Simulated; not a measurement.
# Al2Cl: a trial structure relaxed, part 2 of 2

Aim: relax a trial structure of Al2Cl and see where it ends.

DFT PBE, scalar-relativistic, plane waves, PAW.

### Step 4. Relaxation on the finer mesh

The end of the coarse run is made exact in the group found at a tolerance of 0.06 Å and reduced to its primitive cell.

The input, input.yaml:

```yaml
crystal:
  lattice:
    - [0.0, 3.4602948763, 3.4602948763]
    - [3.4602948763, 0.0, 3.4602948763]
    - [3.4602948763, 3.4602948763, 0.0]
  atoms:
    - { symbol: Al, position: [0.25, 0.25, 0.25] }
    - { symbol: Al, position: [0.75, 0.75, 0.75] }
    - { symbol: Cl, position: [0.5, 0.5, 0.5] }
basis:
  ecutwfc: 420
kpoints:
  mp_grid: { grid: [12, 12, 12] }
hamiltonian:
  xc: pbe
scf:
  occupations: { method: gaussian, width: 0.1 }
output:
  forces: true
  stress: true
  eigenvalues: true
relax:
  adjacent_minimum: "off"
  f_tol: 0.01
  max_steps: 80
  cell: { stress_tol: 0.05 }
```

On the command line:

```console
dft run input.yaml --threads 1 --pin off --max-ram 2560MiB --backend cpu --events-out ev --progress --plain --runs-dir out
```

What it wrote:

```text
Warning: RAYON_NUM_THREADS=1 ignored (pool sized by the plan → 1); use --threads N
Engine: dft, x86_64-unknown-linux-gnu
Pseudopotentials: kind: paw
Pseudopotential: Al, paw, valence charge 3, recommended cutoff 420 eV (normal), Al.paw
Pseudopotential: Cl, paw, valence charge 7, recommended cutoff 420 eV (normal), Cl.paw
Functional definition: PBE
  parameter kappa = 0.804
  parameter beta = 0.06672455060314922
  exchange = pbe_x(kappa = kappa, mu = beta*pi^2/3)
  correlation = pbe_c(beta = beta)
Crystal: 3 atoms, lattice volume = 82.865 Å³
Basis set: ecut = 420 eV, 1639 PW (Γ), exchange–correlation on 72×72×72 points (8 copies of the dense FFT grid, shifted against one another)
Bands: 11, of which v1, the nominal top of the filled ones, is band 7 counted from 1 (6 counted from 0)
Symmetry: 48 space group operations
Space group: Fm-3m (ITA 225), of the structure as read, at distance tolerance 4.4e-5 Å
k-points: 72 of 1728
Non-local potential: Al, projectors of the file, l = 0: 2, l = 1: 2, l = 2: 1
Non-local potential: Cl, projectors of the file, l = 0: 2, l = 1: 2, l = 2: 2
PAW form: soft (Blöchl's): semilocal exchange-correlation on the pseudo side does not see the compensation charge
PAW one-centre angular grid: Al, 110 points (default); XC on 64 Gauss nodes
PAW one-centre angular grid: Cl, 110 points (default); XC on 64 Gauss nodes
Initial density: superposition of atomic densities (neutral atoms: chi_scale 0, normalization atom), corrected by the library's trained network
Initial wavefunctions: pseudopotential atomic-orbital guess
Functional: x = pbe(κ = 0.804, μ = 0.2195149727645171), c = pbe(β = 0.06672455060314922)
SCF iter   1: F=—  HF=-2153.046584 eV  |F-HF|=—  |Δ(HF+E_count)|=         —  Δρ=3.78e-3  dr2=2.54e-2  ethr=1.77e-3  ⟨swp⟩=5.5  Hψ=5353  notcnv=0
preconditioner: auto → Kerker (q_TF=auto, 2.004 Å⁻¹)  [metal: Δε(μ)=0.084 eV  Ē_g=6.428 eV  σ=0.100 eV  W_gap=0.44  n_scr=14 (ndim 8)  ℏωp=13.5 eV  f_vac=0.000  D(μ)=1.45/eV (n_scr^D=8)]
SCF iter   2: F=—  HF=-2153.040938 eV  |F-HF|=—  |Δ(HF+E_count)|=   5.65e-3  Δρ=1.67e-3  dr2=4.77e-3  ethr=1.96e-4  ⟨swp⟩=1.2  Hψ=1414  notcnv=0
SCF iter   3: F=—  HF=-2153.040418 eV  |F-HF|=—  |Δ(HF+E_count)|=   5.20e-4  Δρ=7.22e-4  dr2=9.06e-4  ethr=3.67e-5  ⟨swp⟩=1.2  Hψ=849  notcnv=0
SCF iter   4: F=—  HF=-2153.040414 eV  |F-HF|=—  |Δ(HF+E_count)|=   4.34e-6  Δρ=1.74e-4  dr2=6.88e-5  ethr=6.97e-6  ⟨swp⟩=2.0  Hψ=1158  notcnv=0
SCF iter   5: F=—  HF=-2153.040413 eV  |F-HF|=—  |Δ(HF+E_count)|=   6.43e-7  Δρ=6.02e-5  dr2=4.41e-6  ethr=5.29e-7  ⟨swp⟩=2.5  Hψ=1186  notcnv=0
SCF iter   6: F=-2153.040415 eV  HF=-2153.040415 eV  |F-HF|=4.98e-8  |Δ(HF+E_count)|=   1.14e-6  Δρ=1.10e-5  dr2=8.87e-8  ethr=7.69e-10  ⟨swp⟩=4.3  Hψ=4139  notcnv=0
SCF 1 converged in 6 iterations: F = -2153.040415 eV  dr2 = 8.87e-8
relax step   1: F+E_penalty+E_count = -2153.04041465 eV  Δ(F+E_penalty+E_count) = +0.000e0 eV  max|allowed force component| = 6.939e-18 eV/Å  Δτ_max = 0.0000 Å  P = +0.282 GPa  Ω = 82.865 Å³  (6 SCF iters, dr2 threshold 1.00e-7 eV, accepted)
Crystal: 3 atoms, lattice volume = 83.486 Å³
Initial density: handed on by an earlier stage of this run
Initial wavefunctions: those handed on with the density
iter 1 solved again at ethr=8.15e-7 eV; its pass at ethr=3.10e-3 eV (dr2=1.06e-4 eV) is discarded
SCF iter   1: F=—  HF=-2153.041196 eV  |F-HF|=—  |Δ(HF+E_count)|=         —  Δρ=2.12e-4  dr2=9.90e-5  ethr=8.15e-7  ⟨swp⟩=2.7  Hψ=5653  notcnv=0
preconditioner: auto → Kerker (q_TF=auto, 2.001 Å⁻¹)  [metal: Δε(μ)=0.091 eV  Ē_g=6.347 eV  σ=0.100 eV  W_gap=0.47  n_scr=14 (ndim 8)  ℏωp=13.5 eV  f_vac=0.000  D(μ)=1.49/eV (n_scr^D=8)]
SCF iter   2: F=—  HF=-2153.041161 eV  |F-HF|=—  |Δ(HF+E_count)|=   3.53e-5  Δρ=9.44e-5  dr2=1.87e-5  ethr=7.62e-7  ⟨swp⟩=1.9  Hψ=1046  notcnv=0
SCF iter   3: F=—  HF=-2153.041156 eV  |F-HF|=—  |Δ(HF+E_count)|=   4.54e-6  Δρ=4.06e-5  dr2=2.42e-6  ethr=1.44e-7  ⟨swp⟩=2.0  Hψ=1096  notcnv=0
SCF iter   4: F=-2153.041156 eV  HF=-2153.041156 eV  |F-HF|=2.17e-8  |Δ(HF+E_count)|=   3.83e-7  Δρ=8.22e-6  dr2=1.13e-7  ethr=1.52e-9  ⟨swp⟩=3.2  Hψ=3044  notcnv=0
SCF 2 converged in 4 iterations: F = -2153.041156 eV  dr2 = 1.13e-7
relax step   2: F+E_penalty+E_count = -2153.04115609 eV  Δ(F+E_penalty+E_count) = -7.414e-4 eV  max|allowed force component| = 5.011e-17 eV/Å  Δτ_max = 0.0000 Å  P = +0.122 GPa  Ω = 83.486 Å³  energy of the carried Pulay correction = -3.941e-5 eV  (4 SCF iters, dr2 threshold 1.98e-7 eV, accepted)
Crystal: 3 atoms, lattice volume = 83.969 Å³
iter 1 solved again at ethr=4.94e-7 eV; its pass at ethr=3.10e-3 eV (dr2=6.43e-5 eV) is discarded
SCF iter   1: F=—  HF=-2153.041340 eV  |F-HF|=—  |Δ(HF+E_count)|=         —  Δρ=1.60e-4  dr2=6.01e-5  ethr=4.94e-7  ⟨swp⟩=2.7  Hψ=5650  notcnv=0
preconditioner: auto → Kerker (q_TF=auto, 1.999 Å⁻¹)  [metal: Δε(μ)=0.090 eV  Ē_g=6.326 eV  σ=0.100 eV  W_gap=0.47  n_scr=14 (ndim 8)  ℏωp=13.4 eV  f_vac=0.000  D(μ)=1.50/eV (n_scr^D=8)]
SCF iter   2: F=—  HF=-2153.041315 eV  |F-HF|=—  |Δ(HF+E_count)|=   2.54e-5  Δρ=7.35e-5  dr2=1.23e-5  ethr=4.62e-7  ⟨swp⟩=1.8  Hψ=1016  notcnv=0
SCF iter   3: F=—  HF=-2153.041313 eV  |F-HF|=—  |Δ(HF+E_count)|=   1.75e-6  Δρ=3.31e-5  dr2=1.84e-6  ethr=9.49e-8  ⟨swp⟩=1.9  Hψ=1058  notcnv=0
SCF iter   4: F=—  HF=-2153.041313 eV  |F-HF|=—  |Δ(HF+E_count)|=   2.08e-7  Δρ=7.22e-6  dr2=9.23e-8  ethr=1.42e-8  ⟨swp⟩=2.0  Hψ=1106  notcnv=0
SCF iter   5: F=-2153.041313 eV  HF=-2153.041313 eV  |F-HF|=1.16e-9  |Δ(HF+E_count)|=   2.23e-8  Δρ=1.93e-6  dr2=6.60e-9  ethr=2.87e-10  ⟨swp⟩=4.1  Hψ=2520  notcnv=0
SCF 3 converged in 5 iterations: F = -2153.041313 eV  dr2 = 6.60e-9
relax step   3: F+E_penalty+E_count = -2153.04131315 eV  Δ(F+E_penalty+E_count) = -1.571e-4 eV  max|allowed force component| = 8.635e-17 eV/Å  Δτ_max = 0.0000 Å  P = +0.003 GPa  Ω = 83.969 Å³  energy of the carried Pulay correction = -6.984e-5 eV  (5 SCF iters, dr2 threshold 3.74e-8 eV, accepted)
Initial wavefunctions: pseudopotential atomic-orbital guess (no wavefunctions were taken with the density)
iter 1 solved again at ethr=1.53e-7 eV; its pass at ethr=3.10e-3 eV (dr2=1.98e-5 eV) is discarded
SCF iter   1: F=—  HF=-2153.041397 eV  |F-HF|=—  |Δ(HF+E_count)|=         —  Δρ=1.04e-5  dr2=1.11e-8  ethr=1.53e-7  ⟨swp⟩=3.0  Hψ=7526  notcnv=0
preconditioner: auto → Kerker (q_TF=auto, 1.999 Å⁻¹)  [metal: Δε(μ)=0.091 eV  Ē_g=6.323 eV  σ=0.100 eV  W_gap=0.47  n_scr=14 (ndim 8)  ℏωp=13.4 eV  f_vac=0.000  D(μ)=1.51/eV (n_scr^D=8)]
SCF iter   2: F=—  HF=-2153.041388 eV  |F-HF|=—  |Δ(HF+E_count)|=   8.01e-6  Δρ=5.36e-6  dr2=4.71e-9  ethr=8.56e-11  ⟨swp⟩=2.2  Hψ=1264  notcnv=0
SCF iter   3: F=—  HF=-2153.041389 eV  |F-HF|=—  |Δ(HF+E_count)|=   3.30e-7  Δρ=7.18e-7  dr2=5.52e-10  ethr=3.62e-11  ⟨swp⟩=2.0  Hψ=1188  notcnv=0
SCF iter   4: F=—  HF=-2153.041389 eV  |F-HF|=—  |Δ(HF+E_count)|=   3.47e-9  Δρ=3.62e-7  dr2=1.36e-10  ethr=4.25e-12  ⟨swp⟩=2.5  Hψ=1209  notcnv=0
SCF iter   5: F=-2153.041389 eV  HF=-2153.041389 eV  |F-HF|=1.41e-10  |Δ(HF+E_count)|=  1.61e-10  Δρ=1.48e-7  dr2=1.12e-11  ethr=1.00e-12  ⟨swp⟩=3.8  Hψ=3430  notcnv=0
SCF 4 converged in 5 iterations: F = -2153.041389 eV  dr2 = 1.12e-11
relax step   4: F+E_penalty+E_count = -2153.04138883 eV  Δ(F+E_penalty+E_count) = -7.568e-5 eV  max|allowed force component| = 9.175e-17 eV/Å  Δτ_max = 0.0000 Å  P = +0.004 GPa  Ω = 83.969 Å³  stress off target by 4.06e-3 GPa  SCF on the basis re-selected at this cell (its energy is not comparable with the rows above)  (5 SCF iters)
basis re-selected at this cell: Δ(F+E_penalty+E_count) = -7.568e-5 eV, ΔP = +0.001 GPa vs the last step (what re-selecting the basis moved, of the pressure what is left beyond the Pulay correction that the steps carried, after the strain that the cell walked since its last selection, with what the two solves' SCF thresholds leave and, on support functions, any second-order correction that the steps lacked; it is no measure of the basis error at this ecutwfc). This SCF's stress stands 4.06e-3 GPa from its target on what of the cell is left free (relax.cell.stress_tol is 5.00e-2 GPa) and its largest allowed force component is 9.17e-17 eV/Å (relax.f_tol is 1.00e-2 eV/Å): within both
SCF converged after 5 iterations
Free energy (F): -2153.041389 eV
Harris-Foulkes:  -2153.041389 eV  (|F-HF|=1.41e-10)
Internal energy: -2153.033861 eV  (E = F + TS)
E sigma→0 (E₀):  -2153.037625 eV
Entropy (-TS):   -0.007528 eV (-2.509 meV/atom)
Fermi energy:    3.925483 eV
--- Per-component energies (eV) ---
  E_band       = -27.133635
  E_kinetic    = 195.248058
  E_local      = -337.829752  (includes V_loc(G=0)·N_el)
  E_nonlocal   = 52.234151
  E_hartree    = 119.309737
  E_xc         = -180.885229
  E_vxc        = -172.167427  (∫ρ·V_xc dr)
  E_paw        = -1592.849406  (= ΣΔE_a)
  E_vpaw       = -3.238222  (= ΣTr[D̂ρ^β])
  E_aug_tail   = 0.000089  (compensation charges beyond the density's cutoff)
  E_ewald      = -408.261510
  E_smearing   = -0.007528  (= −TS)
  E_closure    = 0.000000  (closes the sum)
  Σ components = -2153.041389   (vs F -2153.041389, Δ=0.00e0)
--- Forces (eV/Å), atoms counted from 1 ---
  atom   1  Al    -0.00000000     0.00000000     0.00000000
  atom   2  Al     0.00000000    -0.00000000    -0.00000000
  atom   3  Cl     0.00000000    -0.00000000    -0.00000000
  max |Σ_I F_I| component: 2.08e-17 eV/Å
--- Stress (GPa, compression-positive) ---
        0.004063      -0.000000       0.000000
       -0.000000       0.004063      -0.000000
        0.000000      -0.000000       0.004063
  P = ⅓ Tr σ = 0.0041 GPa (0.041 kbar)
--- Band table (eV; the first three rows and the last of 72) ---
  k-point 0: bands = ["-12.5530", "-1.8483", "-0.9092", "-0.9092", "-0.9092", "3.1228", "4.1669", "4.1669", "4.1669", "8.1663", "8.1663"]
  k-point 1: bands = ["-12.5468", "-2.0175", "-0.9244", "-0.9244", "-0.7162", "2.7306", "4.2222", "4.2222", "4.6634", "7.6607", "7.6607"]
  k-point 2: bands = ["-12.5298", "-2.3184", "-0.9646", "-0.9646", "-0.3840", "2.2537", "4.3658", "4.3658", "5.4195", "7.1493", "7.1493"]
  k-point 71: bands = ["-12.4282", "-2.4518", "-2.4518", "-1.5486", "1.9807", "1.9807", "3.5918", "3.6147", "6.4776", "6.4776", "9.0172"]
--- Relaxed structure (3 steps of the walk, 3 accepted, 1 SCFs on fresh bases) ---
  F+E_penalty+E_count = -2153.04138883 eV   max|allowed force component| = 9.175e-17 eV/Å   (the final SCF, on the basis selected at the relaxed cell)
  cell:  # Å, volume = 83.9691 Å³
    - [0.0, 3.475600540611665, 3.475600540611665]
    - [3.475600540611665, 4.1399897767276664e-35, 3.475600540611665]
    - [3.475600540611665, 3.475600540611665, -1.3693812338406899e-34]
  atoms:
    - { symbol: Al, position: [0.24999999999999997, 0.24999999999999997, 0.24999999999999997] }
    - { symbol: Al, position: [0.7499999999999999, 0.7499999999999999, 0.7499999999999999] }
    - { symbol: Cl, position: [0.49999999999999994, 0.49999999999999994, 0.49999999999999994] }
```

It took 18 s on 1 thread of Intel Xeon at 2.70GHz, shared host; peak memory 0.41 GiB.

The steps of the relaxation:

| step | energy from step 1 (eV/cell) | largest force component (eV/Å) | pressure (GPa) | volume (Å³) |
| --- | --- | --- | --- | --- |
| 1 | 0.0000 | 0.0000 | 0.28 | 82.86 |
| 2 | -0.0007 | 0.0000 | 0.12 | 83.49 |
| 3 | -0.0009 | 0.0000 | 0.00 | 83.97 |
| 4 | -0.0010 | 0.0000 | 0.00 | 83.97 |

Step 1 is the start. Step 4 repeats the geometry before it on a plane-wave basis chosen anew for that cell, so its energy need not be comparable with the rows above.

Lengths and angles in the start's conventional setting:

|  | before | after | change |
| --- | --- | --- | --- |
| a (Å) | 6.921 | 6.951 | +0.4 % |
| b (Å) | 6.921 | 6.951 | +0.4 % |
| c (Å) | 6.921 | 6.951 | +0.4 % |
| volume (Å³/atom) | 27.62 | 27.99 | +1.3 % |
| shortest distance (Å) | 2.997 | 3.010 | +0.4 % |
| space group (0.01 Å) | Fm-3m | Fm-3m | same |

The run keeps the 48 symmetry operations of the start, so it could not have lowered the symmetry.

### Step 5. A further run, with the input changed

The input, input.yaml:

```yaml
crystal:
  lattice:
    - [0.0, 3.4756005406, 3.4756005406]
    - [3.4756005406, 0.0, 3.4756005406]
    - [3.4756005406, 3.4756005406, 0.0]
  atoms:
    - { symbol: Al, position: [0.25, 0.25, 0.25] }
    - { symbol: Al, position: [0.75, 0.75, 0.75] }
    - { symbol: Cl, position: [0.5, 0.5, 0.5] }
basis:
  ecutwfc: 420
kpoints:
  mp_grid: { grid: [12, 12, 12] }
hamiltonian:
  xc: pbe
  hubbard: { sites: [{ species: Cl, l: f, u_eff: 4.0 }] }
scf:
  occupations: { method: gaussian, width: 0.1 }
  max_iter: 100
output:
  forces: true
  eigenvalues: true
  stress: true
```

On the command line:

```console
dft run input.yaml --threads 1 --pin off --max-ram 2560MiB --backend cpu --events-out ev --progress --plain --runs-dir out
```

What it wrote:

```text
Error: inconsistent input (hamiltonian.hubbard.sites[].l, hamiltonian.hubbard.sites[].shell): the file of Cl doesn't list 4f, and it can't be added: PBE doesn't bind the shell 4f of the free atom, whose level lies at +1.14 eV. Type an atom or ion with it (hamiltonian.pseudopotentials.projection_atoms), take another file or name another shell
```

Run time: 0.11 s. Hardware: 1 thread of Intel Xeon at 2.70GHz, shared host; peak memory 0.079 GiB.

### Step 6. Diagnosis

The program refused the input before any cycle. It says: «inconsistent input (hamiltonian.hubbard.sites[].l, hamiltonian.hubbard.sites[].shell): the file of Cl doesn't list 4f, and it can't be added: PBE doesn't bind the shell 4f of the free atom, whose level lies at +1.14 eV ...»

In the input, hamiltonian.hubbard.sites is [{species: Cl, l: f, u_eff: 4.0}]. The Hubbard term names a species or shell that the system's potentials don't have.

Fix: delete hamiltonian.hubbard.sites.

### Step 7. Outcome

The summary covers parts 1 to 2. Changes of volume or cell count from the first structure of part 1.

| quantity | value |
| --- | --- |
| symmetry at the end (tolerance 0.05 Å) | space group Fm-3m (No. 225) |
| conventional cell | a = 6.951 Å, b = 6.951 Å, c = 6.951 Å, α = 90.00°, β = 90.00°, γ = 90.00° |
| volume | 27.99 Å³/atom |
| energy over the elements (uncorrected; H, N, O, F and Cl as molecules) | +0.47 eV/atom |
| gap on the mesh | none (metal) |

In words: The space group Fm-3m (No. 225) is kept, and the volume per atom grows by 36.3 % from the first guess. With a positive formation energy it can't be a ground state. No finished test with a distortion of lower symmetry is shown, so the end may be a saddle point. Spin polarisation is off in the runs that give these values; a magnetic solution could lie lower.
